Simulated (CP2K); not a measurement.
**BGeNH6 (SMILES B[NH][GeH3]) at B3LYP/6-31G(d) (spherical functions)**

What is the vertical ionisation energy of BGeNH6 at B3LYP/6-31G* (spherical functions)? 

The calculation is run with CP2K 2026.2.

3 further runs of the same task are left out: 3 set aside as unsound or not needed. Runs told in other sessions of the task aren't counted.

## 1. The structure to begin with

BGeNH6 has 9 atoms, charge 0, and is taken as a singlet. SMILES: `B[NH][GeH3]`. Geometry: relaxed at PBE0-D4/def2-TZVP.

Bond lengths: B1–N2 1.392 Å, N2–Ge3 1.854 Å, B1–H4 1.199 Å, B1–H5 1.199 Å, N2–H6 1.010 Å, Ge3–H7 1.538 Å, Ge3–H8 1.530 Å, Ge3–H9 1.538 Å. Some angles: B1–N2–Ge3 126.2°, B1–N2–H6 117.9°, Ge3–N2–H6 115.9°, N2–B1–H4 119.2°, N2–B1–H5 119.6°, N2–Ge3–H7 109.1°, N2–Ge3–H8 106.5°, N2–Ge3–H9 109.1°, H4–B1–H5 121.2°, H7–Ge3–H8 111.5°.

## 2. The energy at B3LYP/6-31G(d) (spherical functions)

mol.inp

```
&FORCE_EVAL
  METHOD QUICKSTEP
  &DFT
    BASIS_SET_FILE_NAME ./6_31gs.basis
    POTENTIAL_FILE_NAME POTENTIAL
    &QS
      METHOD GAPW
      EPS_DEFAULT 1.0E-10
    &END QS
    &MGRID
      CUTOFF 280
      REL_CUTOFF 50
      NGRIDS 4
    &END MGRID
    # cluster boundary conditions
    &POISSON
      PERIODIC NONE
      POISSON_SOLVER MULTIPOLE
    &END POISSON
    &SCF
      SCF_GUESS ATOMIC
      EPS_SCF 1.0E-06
      MAX_SCF 40
      &OT
        MINIMIZER DIIS
        PRECONDITIONER FULL_ALL
      &END OT
      &OUTER_SCF
        EPS_SCF 1.0E-06
        MAX_SCF 8
      &END OUTER_SCF
    &END SCF
    &XC
      &XC_FUNCTIONAL
        &HYB_GGA_XC_B3LYP
        &END HYB_GGA_XC_B3LYP
      &END XC_FUNCTIONAL
      &HF
        FRACTION 0.2
        &SCREENING
          EPS_SCHWARZ 1.0E-10
        &END SCREENING
        &MEMORY
          MAX_MEMORY 1050
        &END MEMORY
      &END HF
    &END XC
    # extra output
    &PRINT
      &MOMENTS
        PERIODIC F
        REFERENCE COM
        MAX_MOMENT 1
      &END MOMENTS
      &MO_CUBES
        NLUMO 3
        NHOMO -1
        WRITE_CUBE F
      &END MO_CUBES
      &LOWDIN ON
      &END LOWDIN
      &HIRSHFELD OFF
      &END HIRSHFELD
    &END PRINT
  &END DFT
  &SUBSYS
    # vacuum box
    &CELL
      ABC 10.5 10.7 11
      PERIODIC NONE
    &END CELL
    &COORD
      B     -0.874000     0.629500    -1.162900
      N     -0.023300     0.687100    -0.062700
      Ge     0.665200    -0.761400     0.866600
      H     -1.217900    -0.440700    -1.581000
      H     -1.249100     1.647000    -1.674800
      H      0.253900     1.598400     0.272500
      H      2.201600    -0.714800     0.804900
      H      0.114900    -2.015200     0.184600
      H      0.217300    -0.676000     2.335700
    &END COORD
    &TOPOLOGY
      &CENTER_COORDINATES
      &END CENTER_COORDINATES
    &END TOPOLOGY
    &KIND B
      BASIS_SET 6-31Gs
      POTENTIAL ALL
      LEBEDEV_GRID 194
      RADIAL_GRID 100
    &END KIND
    &KIND N
      BASIS_SET 6-31Gs
      POTENTIAL ALL
      LEBEDEV_GRID 194
      RADIAL_GRID 100
    &END KIND
    &KIND Ge
      BASIS_SET 6-31Gs
      POTENTIAL ALL
      LEBEDEV_GRID 194
      RADIAL_GRID 100
    &END KIND
    &KIND H
      BASIS_SET 6-31Gs
      POTENTIAL ALL
      LEBEDEV_GRID 194
      RADIAL_GRID 100
    &END KIND
  &END SUBSYS
&END FORCE_EVAL

&GLOBAL
  PROJECT_NAME mol
  RUN_TYPE ENERGY
  PRINT_LEVEL MEDIUM
&END GLOBAL
```

Run with:

```console
$ OMP_NUM_THREADS=1 cp2k.psmp -i mol.inp -o mol.out
```

What it wrote, cut to the lines that bear on the results:

```text
CP2K| version string:                                       CP2K version 2026.2
[...]
 GLOBAL| Method name                                                        CP2K
[...]
 GLOBAL| Run type                                                         ENERGY
[...]
 DFT| Spin restricted Kohn-Sham (RKS) calculation                            RKS
 DFT| Multiplicity                                                             1
[...]
 DFT| Charge                                                                   0
[...]
 FUNCTIONAL| HYB_GGA_XC_B3LYP:
[...]
 QS| Method:                                                                GAPW
[...]
 QS| Density cutoff [a.u.]:                                                140.0
[...]
 QS| Relative density cutoff [a.u.]:                                        25.0
[...]
                             - Atoms:                                          9
[...]
                             - Spherical basis functions:                     72
[...]
 Number of electrons:                                                         50
[...]
     1 OT DIIS     0.15E+00    7.9     1.60890174     -1839.5081947858 -1.84E+03
[...]
    15 OT DIIS     0.15E+00    1.8     0.00000034     -2160.0000617945  2.37E-09
  *** SCF run converged in    15 steps ***
[...]
  Overlap energy of the core charge distribution:               0.00003178941465
  Self energy of the core charge distribution:               -607.45006715048794
  Core Hamiltonian energy:                                  -1714.41221982837874
  Hartree energy:                                             150.02245361057871
  Exchange-correlation energy:                                -16.12978747238257
  Hartree-Fock Exchange energy:                               -18.00307560992410
[...]
                     Mulliken Population Analysis
 #  Atom  Element  Kind  Atomic population                           Net charge
       1     B        1          4.877386                              0.122614
       2     N        2          7.537382                             -0.537382
       3     Ge       3         31.907486                              0.092514
       4     H        4          1.050825                             -0.050825
       5     H        4          1.047113                             -0.047113
       6     H        4          0.673115                              0.326885
       7     H        4          0.976437                              0.023563
       8     H        4          0.954470                              0.045530
       9     H        4          0.975785                              0.024215
 # Total charge                             50.000000                  0.000000
[...]
  Dipole moment [Debye]
    X=  0.1142147E+01 Y=  0.1701034E+00 Z=  0.1468961E+01  Total=      1.8684973
[...]
 HOMO - LUMO gap [eV] :    8.180781
 ENERGY| Total FORCE_EVAL ( QS ) energy [hartree]          -2160.000061794469730
[...]
```

Run time: 1.9 min. Hardware: 1 thread of Arm Neoverse V1, shared host; peak memory 0.68 GiB.

## 3. The doublet cation at the same level

qs.inp

```
&GLOBAL
   PROJECT qs
   RUN_TYPE ENERGY
   PRINT_LEVEL MEDIUM
&END

&FORCE_EVAL
   METHOD Quickstep
   &DFT
      BASIS_SET_FILE_NAME ./6_31gs.basis
      POTENTIAL_FILE_NAME POTENTIAL
      CHARGE 1
      MULTIPLICITY 2
      LSD T
      &QS
         METHOD GAPW
         EPS_DEFAULT 1.0E-10
      &END
      &MGRID
         CUTOFF 280
         REL_CUTOFF 50
         NGRIDS 4
      &END
      &POISSON
         PERIODIC NONE
         POISSON_SOLVER MULTIPOLE
      &END
      &SCF
         SCF_GUESS ATOMIC
         EPS_SCF 1.0E-06
         MAX_SCF 60
         ADDED_MOS 3
         &DIAGONALIZATION
            ALGORITHM STANDARD
         &END
         &MIXING
            METHOD DIRECT_P_MIXING
            ALPHA 0.4
         &END
      &END
      &XC
         &XC_FUNCTIONAL
            &HYB_GGA_XC_B3LYP
            &END
         &END
         &HF
            FRACTION 0.2
            &SCREENING
               EPS_SCHWARZ 1.0E-10
               SCREEN_ON_INITIAL_P F
            &END
            &INTERACTION_POTENTIAL
               POTENTIAL_TYPE COULOMB
            &END
            &MEMORY
               MAX_MEMORY 1050
            &END
         &END
      &END
      &PRINT
         &MOMENTS
            PERIODIC F
            REFERENCE COM
            MAX_MOMENT 1
         &END
         &MO ON
            ENERGIES T
            OCCUPATION_NUMBERS T
            NDIGITS 6
            &EACH
               QS_SCF 0
            &END
            ADD_LAST NUMERIC
         &END
         &LOWDIN ON
         &END
         &HIRSHFELD OFF
         &END
         &MO_MOLDEN ON
            NDIGITS 8
         &END
      &END
   &END
   &SUBSYS
      &CELL
         ABC [angstrom] 10.5 10.7 11
         PERIODIC NONE
      &END
      &COORD
         B     -0.874000     0.629500    -1.162900
         N     -0.023300     0.687100    -0.062700
         Ge     0.665200    -0.761400     0.866600
         H     -1.217900    -0.440700    -1.581000
         H     -1.249100     1.647000    -1.674800
         H      0.253900     1.598400     0.272500
         H      2.201600    -0.714800     0.804900
         H      0.114900    -2.015200     0.184600
         H      0.217300    -0.676000     2.335700
      &END
      &TOPOLOGY
         &CENTER_COORDINATES
         &END
      &END
      &KIND B
         BASIS_SET 6-31Gs
         POTENTIAL ALL
         LEBEDEV_GRID 194
         RADIAL_GRID 100
      &END
      &KIND N
         BASIS_SET 6-31Gs
         POTENTIAL ALL
         LEBEDEV_GRID 194
         RADIAL_GRID 100
      &END
      &KIND Ge
         BASIS_SET 6-31Gs
         POTENTIAL ALL
         LEBEDEV_GRID 194
         RADIAL_GRID 100
      &END
      &KIND H
         BASIS_SET 6-31Gs
         POTENTIAL ALL
         LEBEDEV_GRID 194
         RADIAL_GRID 100
      &END
   &END
&END
```

Run with:

```console
$ OMP_NUM_THREADS=1 cp2k.psmp -i qs.inp -o qs.out
```

What it wrote, cut to the lines that bear on the results:

```text
CP2K| version string:                                       CP2K version 2026.2
[...]
 GLOBAL| Method name                                                        CP2K
[...]
 GLOBAL| Run type                                                         ENERGY
[...]
 DFT| Spin unrestricted (spin-polarized) Kohn-Sham calculation               UKS
 DFT| Multiplicity                                                             2
[...]
 DFT| Charge                                                                   1
[...]
 FUNCTIONAL| HYB_GGA_XC_B3LYP:
[...]
 QS| Method:                                                                GAPW
[...]
 QS| Density cutoff [a.u.]:                                                140.0
[...]
 QS| Relative density cutoff [a.u.]:                                        25.0
[...]
                             - Atoms:                                          9
[...]
                             - Spherical basis functions:                     72
[...]
 Number of electrons:                                                         25
[...]
     1 P_Mix/Diag. 0.40E+00    9.3     0.38371048     -2134.5497001157 -2.13E+03
[...]
    28 DIIS/Diag.  0.23E-06    3.2     0.00000030     -2159.6229574199 -8.99E-10
  *** SCF run converged in    28 steps ***
[...]
  Overlap energy of the core charge distribution:               0.00003178941465
  Self energy of the core charge distribution:               -607.45006715048794
  Core Hamiltonian energy:                                  -1714.64455176285082
  Hartree energy:                                             150.34638917899630
  Exchange-correlation energy:                                -15.88086814814736
  Hartree-Fock Exchange energy:                               -17.94571711285911
[...]
  Ideal and single determinant S**2 :                    0.750000       0.757564
[...]
  Dipole moment [Debye]
    X= -0.5379423E-01 Y=  0.2324713E+01 Z= -0.1379786E+00  Total=      2.3294253
 ENERGY| Total FORCE_EVAL ( QS ) energy [hartree]          -2159.622957419889644
[...]
```

Wall time 98 s (1 thread of Arm Neoverse V1, shared host); peak memory 0.85 GiB.

## 4. Outcome

Level: B3LYP/6-31G* (spherical functions).

```
                                          quantity           value
                      singlet BGeNH6: total energy  -2160.00006 Eh
                     singlet BGeNH6: dipole moment          1.87 D
                       singlet BGeNH6: HOMO energy        -7.84 eV
                       singlet BGeNH6: LUMO energy         0.34 eV
                     singlet BGeNH6: HOMO–LUMO gap         8.18 eV
                      doublet cation: total energy  -2159.62296 Eh
doublet cation: HOMO energy (highest over α and β)       -14.34 eV
 doublet cation: LUMO energy (lowest over α and β)       -12.68 eV
                              doublet cation: ⟨S²⟩           0.758
vertical ionisation energy (to the doublet cation)       10.262 eV
```

Removing an electron at fixed nuclei costs 10.26 eV (990 kJ/mol). The negative HOMO energy of the first species, 7.84 eV, lies 2.42 eV below that difference.
